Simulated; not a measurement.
# Ge2H6OS: the cost of one run

All numbers are computed with an electronic-structure code through its Python package. Level of theory: Hartree-Fock/def2-SVPD.

### 1 The system

Bond lengths: O1–Ge2 1.771 Å, Ge2–Ge3 2.376 Å, Ge3–S4 2.269 Å, O1–H5 0.933 Å, Ge2–H6 1.555 Å, Ge2–H7 1.573 Å, Ge3–H8 1.497 Å, Ge3–H9 1.548 Å, S4–H10 1.484 Å. Angles: O1–Ge2–Ge3 107.4°, O1–Ge2–H6 111.6°, O1–Ge2–H7 110.0°, Ge3–Ge2–H6 109.4°, Ge3–Ge2–H7 109.2°, H6–Ge2–H7 109.2°, Ge2–O1–H5 107.5°, Ge2–Ge3–S4 109.7°, Ge2–Ge3–H8 111.8°, Ge2–Ge3–H9 109.2°, S4–Ge3–H8 110.4°, S4–Ge3–H9 104.9°, H8–Ge3–H9 110.4°, Ge3–S4–H10 89.4°.

The script holds or builds the structure itself.

### 2 The script

Contents of field.py:

```python
'''Dipole of Ge2H6OS in the field of point charges.'''

import dft as az
import numpy as np

geometry_ang = [
    ('O', [-1.829, 0.6519, 0.8556]),
    ('Ge', [-0.5734, 1.1524, -0.2881]),
    ('Ge', [0.7598, -0.7568, -0.7583]),
    ('S', [1.7137, -1.5157, 1.1554]),
    ('H', [-1.4031, 0.3881, 1.6425]),
    ('H', [-1.1878, 1.6931, -1.6106]),
    ('H', [0.3289, 2.2675, 0.3573]),
    ('H', [-0.0351, -1.8435, -1.4123]),
    ('H', [1.9483, -0.3401, -1.6587]),
    ('H', [0.3607, -1.7481, 1.7202]),
]
system = az.Crystal.molecule()
for symbol, xyz in geometry_ang:
    system = system.atom(symbol, xyz)

job = (
    system.calculation()
    .basis(gaussian='def2-SVPD')
    .functional('hf')
    .forces()
)
# charges +q and -q at -R and +R make a nearly even field 2 k q / R^2 at the centre
centre = np.mean([site.position_ang for site in system.cartesian_sites], axis=0)
field = 2 * 14.399645 * 2.0 / 30.0 ** 2


def dipole(axis, sign):
    arm = 30.0 * np.eye(3)[axis]
    pair = [{'charge': sign * 2.0, 'position_ang': (centre - arm).tolist()}, {'charge': -sign * 2.0, 'position_ang': (centre + arm).tolist()}]
    deck = job.input().set(az.key.basis.gaussian.point_charges, pair)
    return np.array(az.Session.from_dict(deck).plan().execute().report['charge_distribution']['dipole_moment_e_ang'])


print(f'field {field:.4f} V/A')
alpha = np.array([(dipole(axis, 1) - dipole(axis, -1)) / (2 * field) * 14.399645 for axis in range(3)])
print('polarisability tensor (A^3)')
print(np.array2string(alpha, precision=3, suppress_small=True))
print(f'mean {np.trace(alpha) / 3:.3f} A^3 = {np.trace(alpha) / 3 / 0.14818471:.2f} bohr^3')
```

### 3 The calls as engine input

The engine receives this input (first run):

```yaml
crystal:
  periodic: [false, false, false]
  atoms:
    - { symbol: O, position_ang: [-1.829, 0.6519, 0.8556] }
    - { symbol: Ge, position_ang: [-0.5734, 1.1524, -0.2881] }
    - { symbol: Ge, position_ang: [0.7598, -0.7568, -0.7583] }
    - { symbol: S, position_ang: [1.7137, -1.5157, 1.1554] }
    - { symbol: H, position_ang: [-1.4031, 0.3881, 1.6425] }
    - { symbol: H, position_ang: [-1.1878, 1.6931, -1.6106] }
    - { symbol: H, position_ang: [0.3289, 2.2675, 0.3573] }
    - { symbol: H, position_ang: [-0.0351, -1.8435, -1.4123] }
    - { symbol: H, position_ang: [1.9483, -0.3401, -1.6587] }
    - { symbol: H, position_ang: [0.3607, -1.7481, 1.7202] }
basis:
  gaussian:
    orbitals: def2-SVPD
    point_charges:
      - { charge: 2.0, position_ang: [-29.9917, -0.005120000000000013, 0.00029999999999996696] }
      - { charge: -2.0, position_ang: [30.0083, -0.005120000000000013, 0.00029999999999996696] }
hamiltonian:
  xc: hf
output:
  forces: true
```

### 4 Running it

Started as:

```bash
$ python field.py
```

**Question.** How long does this script take on 1 thread of Arm Neoverse V1, shared host, and how much memory does it need?

About 64 s, with a peak of 0.57 GiB.
